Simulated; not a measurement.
**TiSi: energy against volume**

The task, for TiSi: follow energy and moments against volume.

Computed with an electronic-structure code (DFT r2SCAN, scalar-relativistic, plane waves, PAW, unless a step's input says otherwise).

2 further runs of the same task are left out: 2 set aside as unsound or not needed. Runs told in other sessions of the task aren't counted.

### Step 1. The system as given

The structure is cubic, space group F-43m (No. 216). The conventional cell has a = 5.794 Å, b = 5.794 Å, c = 5.794 Å, α = 90.00°, β = 90.00°, γ = 90.00°. Ti (site symmetry -43m) is surrounded by 4 Si at 2.51 Å. Si (site symmetry -43m) is surrounded by 4 Ti at 2.51 Å.

Structure file:

```
Ti Si
1.0
     0.00000    2.89685    2.89685
     2.89685    0.00000    2.89685
     2.89685    2.89685    0.00000
Ti Si
1 1
Direct
  0.00000 0.00000 0.00000
  0.25000 0.25000 0.25000
```

It is the result of an earlier relaxation at this level (volume 24.31 Å³/atom; gap on the mesh: 0.34 eV).

This is a hypothetical structure, made by putting the elements on a prototype's sites.

### Step 2. V/V0 = 1.06, start: large parallel starting moments

Input file input.yaml:

```yaml
crystal:
  lattice:
    - [0.0, 2.9536628585, 2.9536628585]
    - [2.9536628585, 0.0, 2.9536628585]
    - [2.9536628585, 2.9536628585, 0.0]
  atoms:
    - { symbol: Ti, position: [0.0, 0.0, 0.0], spin: 2.5 }
    - { symbol: Si, position: [0.25, 0.25, 0.25] }
basis:
  ecutwfc: 500
kpoints:
  mp_grid: { grid: [10, 10, 10] }
hamiltonian:
  xc: r2scan
scf:
  occupations: { method: gaussian, width: 0.02 }
output:
  forces: true
  stress: true
  eigenvalues: true
  populations: true
magnetization:
  spin_polarized: true
```

Run with:

```
$ dft run input.yaml --threads 1 --pin off --max-ram 2560MiB --backend cpu --events-out ev --progress --plain --runs-dir out
```

Output, cut to the lines that bear on the results:

```text
Warning: where an SCF of this run starts from atoms to list the orders of its open shells, Ti (site 0, from 0) starts with 2.00 μB on its 3d shell, in the place of the 2.50 μB that the deck gives it: its open shells can hold no more by Hund's first rule. To start from spheres of the given [...]
Warning: RAYON_NUM_THREADS=1 ignored (pool sized by the plan → 1); use --threads N
[...]
Pseudopotentials: kind: paw
Pseudopotential: Ti, paw, valence charge 12, recommended cutoff 500 eV (meta_gga), Ti.paw
Pseudopotential: Si, paw, valence charge 4, recommended cutoff 500 eV (meta_gga), Si.paw
Functional definition: r2SCAN
[...]
Crystal: 2 atoms, lattice volume = 51.536 Å³
Basis set: ecut = 500 eV, 1363 PW (Γ), exchange–correlation on 128×128×128 points (64 copies of the dense FFT grid, shifted against one another)
Bands: 14, of which v1, the nominal top of the filled ones, is band 8 counted from 1 (7 counted from 0)
Symmetry: 24 space group operations
Space group: F-43m (ITA 216), of the structure as read, at distance tolerance 3.7e-5 Å
Magnetic group: BNS 216.74 (UNI 1576), of the structure as read, at distance tolerance 3.7e-5 Å
k-points: 47 of 1000 (time reversal used)
[...]
Starting moments: Σ|m| = 2.5 μB on 1 of 2 sites
[...]
SCF iter   1: F=—  HF=-3141.315381 eV  |F-HF|=—  |Δ(HF+E_count)|=         —  Δρ=5.55e-2 (↑5.55e-2 ↓2.67e-2)  dr2=1.73e0  dr2_τ=3.88e-2  dr2_m=6.08e-1  M=0.701 μB ∫|m|=1.048 μB  β_m=0.46  ethr=3.10e-3  ⟨swp⟩=6.0  Hψ=8137  notcnv=0
[...]
spin=Collinear: Kerker preconditioning applied to the charge; magnetization (m = ρ↑ − ρ↓) channel mixes plain (no charge-response kernel on spin).
[...]
SCF iter  20: F=-3142.268919 eV  HF=-3142.268919 eV  |F-HF|=1.67e-10  |Δ(HF+E_count)|=   1.32e-9  Δρ=4.83e-7 (↑3.34e-7 ↓4.83e-7)  dr2=4.00e-10  dr2_τ=5.06e-12  dr2_m=8.53e-12  M=0.000 μB ∫|m|=0.000 μB  ethr=9.16e-12  ⟨swp⟩=3.0  Hψ=2637  notcnv=0
[...]
WARN: the starting moments were not kept: the SCF closed with an absolute magnetisation of 1.1e-5 μB, where they sum to 2.5 μB in size (1 site). That is at most 0.1 of that sum. Measured as dr2_m measures the in/out step, that magnetisation stands 2.6e-11 eV from none, at or under the [...]
this state was not tested for a lower state beside it, because the mixer in use, unlike msr1, does not test its closes by its own steps (another_mixer; see scf.mixing.algorithm and scf.lower_state_search)
SCF converged after 20 iterations
Magnetization: 0.0000 μB (8.0000 up, 8.0000 down)
Absolute magnetization: 0.0000 μB (∫|ρ↑−ρ↓|, with the PAW one-centre terms)
Spin contamination: 0.0000 ħ² per cell (⟨S²⟩ above its minimum at these occupations)
Per-site moments (μB) at R_I (Å): [(4.971971032313227e-6, 1.0551531662411693), (-2.3559961598892627e-6, 1.0551531662411693)]
Free energy (F): -3142.268919 eV
[...]
E sigma→0 (E₀):  -3142.268919 eV
Fermi energy:    5.365490 eV
[...]
--- Forces (eV/Å), atoms counted from 1 ---
  atom   1  Ti     0.00000000    -0.00000000     0.00000000
  atom   2  Si     0.00000000    -0.00000000    -0.00000000
[...]
--- Stress (GPa, compression-positive) ---
       -3.491133       0.000000      -0.000000
        0.000000      -3.491133       0.000000
       -0.000000       0.000000      -3.491133
  P = ⅓ Tr σ = -3.4911 GPa (-34.911 kbar)
--- Band table (eV; the first three rows and the last of 94) ---
  k-point 0 ↑: bands = ["-54.0996", "-29.2791", "-29.2791", "-29.2791", "-2.7645", "4.3063", "4.3063", "4.3063", "6.5956", "6.5956", "11.2521", "11.3424", "11.3424", "11.3424"]
[...]
--- Löwdin populations: 2 sites ---
  site symbol       q [e]    m [muB]
     0     Ti     11.0999     0.0000
     1     Si      4.8382    -0.0000
  spilling = 0.003867 (of n_electrons = 16.000000)
```

Wall time 48 s (1 thread of Intel Xeon Platinum 8259CL at 2.50GHz (Skylake/Cascade Lake), shared host); peak memory 0.6 GiB.

Read-out: -1571.1345 eV/atom at zero smearing, pressure -3.49 GPa and a gap of 0.41 eV on the mesh. The moments have vanished. The log warns that the starting moments were lost; that the state wasn't tested for a lower one.

### Step 3. V/V0 = 1.12, start: large parallel starting moments

input.yaml, as its differences from that of step 2:

```diff
@@ -2,5 +2,5 @@
   lattice:
-    - [0.0, 2.9536628585, 2.9536628585]
-    - [2.9536628585, 0.0, 2.9536628585]
-    - [2.9536628585, 2.9536628585, 0.0]
+    - [0.0, 3.0083727145, 3.0083727145]
+    - [3.0083727145, 0.0, 3.0083727145]
+    - [3.0083727145, 3.0083727145, 0.0]
   atoms:
```

Run with:

```
$ dft run input.yaml --threads 1 --pin off --max-ram 2560MiB --backend cpu --events-out ev --progress --plain --runs-dir out
```

Output, cut to the lines that bear on the results:

```text
Warning: where an SCF of this run starts from atoms to list the orders of its open shells, Ti (site 0, from 0) starts with 2.00 μB on its 3d shell, in the place of the 2.50 μB that the deck gives it: its open shells can hold no more by Hund's first rule. To start from spheres of the given [...]
Warning: RAYON_NUM_THREADS=1 ignored (pool sized by the plan → 1); use --threads N
[...]
Pseudopotentials: kind: paw
Pseudopotential: Ti, paw, valence charge 12, recommended cutoff 500 eV (meta_gga), Ti.paw
Pseudopotential: Si, paw, valence charge 4, recommended cutoff 500 eV (meta_gga), Si.paw
Functional definition: r2SCAN
[...]
Crystal: 2 atoms, lattice volume = 54.453 Å³
Basis set: ecut = 500 eV, 1411 PW (Γ), exchange–correlation on 128×128×128 points (64 copies of the dense FFT grid, shifted against one another)
Bands: 14, of which v1, the nominal top of the filled ones, is band 8 counted from 1 (7 counted from 0)
Symmetry: 24 space group operations
Space group: F-43m (ITA 216), of the structure as read, at distance tolerance 3.8e-5 Å
Magnetic group: BNS 216.74 (UNI 1576), of the structure as read, at distance tolerance 3.8e-5 Å
k-points: 47 of 1000 (time reversal used)
[...]
WARN: the starting moments were not kept: the SCF closed with an absolute magnetisation of 1.6e-5 μB, where they sum to 2.5 μB in size (1 site). That is at most 0.1 of that sum. Measured as dr2_m measures the in/out step, that magnetisation stands 5.2e-11 eV from none, at or under the [...]
SCF converged after 20 iterations
Magnetization: 0.0000 μB (8.0000 up, 8.0000 down)
Absolute magnetization: 0.0000 μB (∫|ρ↑−ρ↓|, with the PAW one-centre terms)
Spin contamination: 0.0000 ħ² per cell (⟨S²⟩ above its minimum at these occupations)
Per-site moments (μB) at R_I (Å): [(7.0905492671684505e-6, 1.074697467858692), (-2.666946751867437e-6, 1.074697467858692)]
Free energy (F): -3142.180077 eV
[...]
E sigma→0 (E₀):  -3142.180077 eV
Fermi energy:    4.888591 eV
[...]
--- Forces (eV/Å), atoms counted from 1 ---
  atom   1  Ti     0.00000000    -0.00000000    -0.00000000
  atom   2  Si     0.00000000    -0.00000000     0.00000000
[...]
--- Stress (GPa, compression-positive) ---
       -6.144073       0.000000      -0.000000
        0.000000      -6.144073       0.000000
       -0.000000       0.000000      -6.144073
  P = ⅓ Tr σ = -6.1441 GPa (-61.441 kbar)
--- Band table (eV; the first three rows and the last of 94) ---
  k-point 0 ↑: bands = ["-54.6999", "-29.8702", "-29.8702", "-29.8702", "-3.0695", "3.8738", "3.8738", "3.8738", "6.0690", "6.0690", "10.4212", "10.5108", "10.5108", "10.5108"]
[...]
--- Löwdin populations: 2 sites ---
  site symbol       q [e]    m [muB]
     0     Ti     11.0811     0.0000
     1     Si      4.8547    -0.0000
  spilling = 0.004007 (of n_electrons = 16.000000)
```

Run time: 49 s. Hardware: 1 thread of Intel Xeon Platinum 8259CL at 2.50GHz (Skylake/Cascade Lake), shared host; peak memory 0.6 GiB.

Result: -1571.0900 eV/atom at zero smearing, pressure -6.14 GPa and a gap of 0.47 eV on the mesh. The moments have vanished. The log warns that the starting moments were lost; that the state wasn't tested for a lower one.

### Step 4. V/V0 = 1.2, start: large parallel starting moments

input.yaml, as its differences from that of step 3:

```diff
@@ -2,5 +2,5 @@
   lattice:
-    - [0.0, 3.0083727145, 3.0083727145]
-    - [3.0083727145, 0.0, 3.0083727145]
-    - [3.0083727145, 3.0083727145, 0.0]
+    - [0.0, 3.0783598225, 3.0783598225]
+    - [3.0783598225, 0.0, 3.0783598225]
+    - [3.0783598225, 3.0783598225, 0.0]
   atoms:
```

Run with:

```
$ dft run input.yaml --threads 1 --pin off --max-ram 2560MiB --backend cpu --events-out ev --progress --plain --runs-dir out
```

Output, cut to the lines that bear on the results:

```text
Warning: where an SCF of this run starts from atoms to list the orders of its open shells, Ti (site 0, from 0) starts with 2.00 μB on its 3d shell, in the place of the 2.50 μB that the deck gives it: its open shells can hold no more by Hund's first rule. To start from spheres of the given [...]
Warning: RAYON_NUM_THREADS=1 ignored (pool sized by the plan → 1); use --threads N
[...]
Pseudopotentials: kind: paw
Pseudopotential: Ti, paw, valence charge 12, recommended cutoff 500 eV (meta_gga), Ti.paw
Pseudopotential: Si, paw, valence charge 4, recommended cutoff 500 eV (meta_gga), Si.paw
Functional definition: r2SCAN
[...]
Crystal: 2 atoms, lattice volume = 58.343 Å³
Basis set: ecut = 500 eV, 1459 PW (Γ), exchange–correlation on 128×128×128 points (64 copies of the dense FFT grid, shifted against one another)
Bands: 14, of which v1, the nominal top of the filled ones, is band 8 counted from 1 (7 counted from 0)
Symmetry: 24 space group operations
Space group: F-43m (ITA 216), of the structure as read, at distance tolerance 3.9e-5 Å
Magnetic group: BNS 216.74 (UNI 1576), of the structure as read, at distance tolerance 3.9e-5 Å
k-points: 47 of 1000 (time reversal used)
[...]
WARN: the starting moments were not kept: the SCF closed with an absolute magnetisation of 7.2e-6 μB, where they sum to 2.5 μB in size (1 site). That is at most 0.1 of that sum. Measured as dr2_m measures the in/out step, that magnetisation stands 8.1e-12 eV from none, at or under the [...]
SCF converged after 21 iterations
Magnetization: 0.0000 μB (8.0000 up, 8.0000 down)
Absolute magnetization: 0.0000 μB (∫|ρ↑−ρ↓|, with the PAW one-centre terms)
Spin contamination: 0.0000 ħ² per cell (⟨S²⟩ above its minimum at these occupations)
Per-site moments (μB) at R_I (Å): [(2.6127766953780215e-6, 1.0996993459131716), (-5.231517965718723e-7, 1.0996993459131716)]
Free energy (F): -3141.998075 eV
[...]
E sigma→0 (E₀):  -3141.998075 eV
Fermi energy:    4.326954 eV
[...]
--- Forces (eV/Å), atoms counted from 1 ---
  atom   1  Ti     0.00000000    -0.00000000    -0.00000000
  atom   2  Si     0.00000000    -0.00000000    -0.00000000
[...]
--- Stress (GPa, compression-positive) ---
       -8.686434       0.000000      -0.000000
        0.000000      -8.686434       0.000000
       -0.000000       0.000000      -8.686434
  P = ⅓ Tr σ = -8.6864 GPa (-86.864 kbar)
--- Band table (eV; the first three rows and the last of 94) ---
  k-point 0 ↑: bands = ["-55.4095", "-30.5703", "-30.5703", "-30.5703", "-3.4297", "3.3615", "3.3615", "3.3615", "5.4423", "5.4423", "9.4239", "9.5190", "9.5190", "9.5190"]
[...]
--- Löwdin populations: 2 sites ---
  site symbol       q [e]    m [muB]
     0     Ti     11.0631     0.0000
     1     Si      4.8695    -0.0000
  spilling = 0.004212 (of n_electrons = 16.000000)
```

It took 49 s on 1 thread of Intel Xeon Platinum 8259CL at 2.50GHz (Skylake/Cascade Lake), shared host; peak memory 0.6 GiB.

This run gives -1570.9990 eV/atom at zero smearing, pressure -8.69 GPa and a gap of 0.54 eV on the mesh. The moments have vanished. The log warns that the starting moments were lost; that the state wasn't tested for a lower one.

### Step 5. V/V0 = 1.3, start: large parallel starting moments

input.yaml, as its differences from that of step 4:

```diff
@@ -2,5 +2,5 @@
   lattice:
-    - [0.0, 3.0783598225, 3.0783598225]
-    - [3.0783598225, 0.0, 3.0783598225]
-    - [3.0783598225, 3.0783598225, 0.0]
+    - [0.0, 3.1615987479, 3.1615987479]
+    - [3.1615987479, 0.0, 3.1615987479]
+    - [3.1615987479, 3.1615987479, 0.0]
   atoms:
```

Run with:

```
$ dft run input.yaml --threads 1 --pin off --max-ram 2560MiB --backend cpu --events-out ev --progress --plain --runs-dir out
```

Output, cut to the lines that bear on the results:

```text
Warning: where an SCF of this run starts from atoms to list the orders of its open shells, Ti (site 0, from 0) starts with 2.00 μB on its 3d shell, in the place of the 2.50 μB that the deck gives it: its open shells can hold no more by Hund's first rule. To start from spheres of the given [...]
Warning: RAYON_NUM_THREADS=1 ignored (pool sized by the plan → 1); use --threads N
[...]
Pseudopotentials: kind: paw
Pseudopotential: Ti, paw, valence charge 12, recommended cutoff 500 eV (meta_gga), Ti.paw
Pseudopotential: Si, paw, valence charge 4, recommended cutoff 500 eV (meta_gga), Si.paw
Functional definition: r2SCAN
[...]
Crystal: 2 atoms, lattice volume = 63.205 Å³
Basis set: ecut = 500 eV, 1639 PW (Γ), exchange–correlation on 144×144×144 points (64 copies of the dense FFT grid, shifted against one another)
Bands: 14, of which v1, the nominal top of the filled ones, is band 8 counted from 1 (7 counted from 0)
Symmetry: 24 space group operations
Space group: F-43m (ITA 216), of the structure as read, at distance tolerance 4.0e-5 Å
Magnetic group: BNS 216.74 (UNI 1576), of the structure as read, at distance tolerance 4.0e-5 Å
k-points: 47 of 1000 (time reversal used)
[...]
WARN: the starting moments were not kept: the SCF closed with an absolute magnetisation of 3.2e-6 μB, where they sum to 2.5 μB in size (1 site). That is at most 0.1 of that sum. Measured as dr2_m measures the in/out step, that magnetisation stands 1.8e-12 eV from none, at or under the [...]
SCF converged after 21 iterations
Magnetization: 0.0000 μB (8.0000 up, 8.0000 down)
Absolute magnetization: 0.0000 μB (∫|ρ↑−ρ↓|, with the PAW one-centre terms)
Spin contamination: 0.0000 ħ² per cell (⟨S²⟩ above its minimum at these occupations)
Per-site moments (μB) at R_I (Å): [(1.3450433367244543e-6, 1.1294352433049701), (1.7807487446731393e-7, 1.1294352433049701)]
Free energy (F): -3141.701079 eV
[...]
E sigma→0 (E₀):  -3141.701079 eV
Fermi energy:    3.721510 eV
[...]
--- Forces (eV/Å), atoms counted from 1 ---
  atom   1  Ti     0.00000000    -0.00000000     0.00000000
  atom   2  Si     0.00000000    -0.00000000     0.00000000
[...]
--- Stress (GPa, compression-positive) ---
      -10.710157       0.000000      -0.000000
       -0.000000     -10.710157       0.000000
       -0.000000       0.000000     -10.710157
  P = ⅓ Tr σ = -10.7102 GPa (-107.102 kbar)
--- Band table (eV; the first three rows and the last of 94) ---
  k-point 0 ↑: bands = ["-56.1741", "-31.3268", "-31.3268", "-31.3268", "-3.8195", "2.8071", "2.8071", "2.8071", "4.7607", "4.7607", "8.3262", "8.4409", "8.4409", "8.4409"]
[...]
--- Löwdin populations: 2 sites ---
  site symbol       q [e]    m [muB]
     0     Ti     11.0490     0.0000
     1     Si      4.8794    -0.0000
  spilling = 0.004471 (of n_electrons = 16.000000)
```

Run time: 47 s. Hardware: 1 thread of Intel Xeon Platinum 8259CL at 2.50GHz (Skylake/Cascade Lake), shared host; peak memory 0.68 GiB.

This run gives -1570.8505 eV/atom at zero smearing, pressure -10.71 GPa and a gap of 0.60 eV on the mesh. The moments have vanished. The log warns that the starting moments were lost; that the state wasn't tested for a lower one.

### Step 6. Summary: the volume

The cell is scaled evenly at fixed fractional positions; V0 is the volume of the base cell. Start: large parallel starting moments.

```
V/V0  energy above the lowest (meV/atom)  pressure (GPa)
1.06                                0.00            -3.5
1.12                                44.4            -6.1
1.20                                 135            -8.7
1.30                                 284           -10.7
```

### Step 7. Results

```
                                             quantity        value
lowest point, start “large parallel starting moments”  V/V0 = 1.06
```

**Reading.** For the start “large parallel starting moments” the lowest point lies at V/V0 = 1.06, the smallest volume tried; all points are expanded cells, and the minimum lies below them. From this start no run keeps a moment; that shows where this start leads, and other orders were not tried at these volumes.
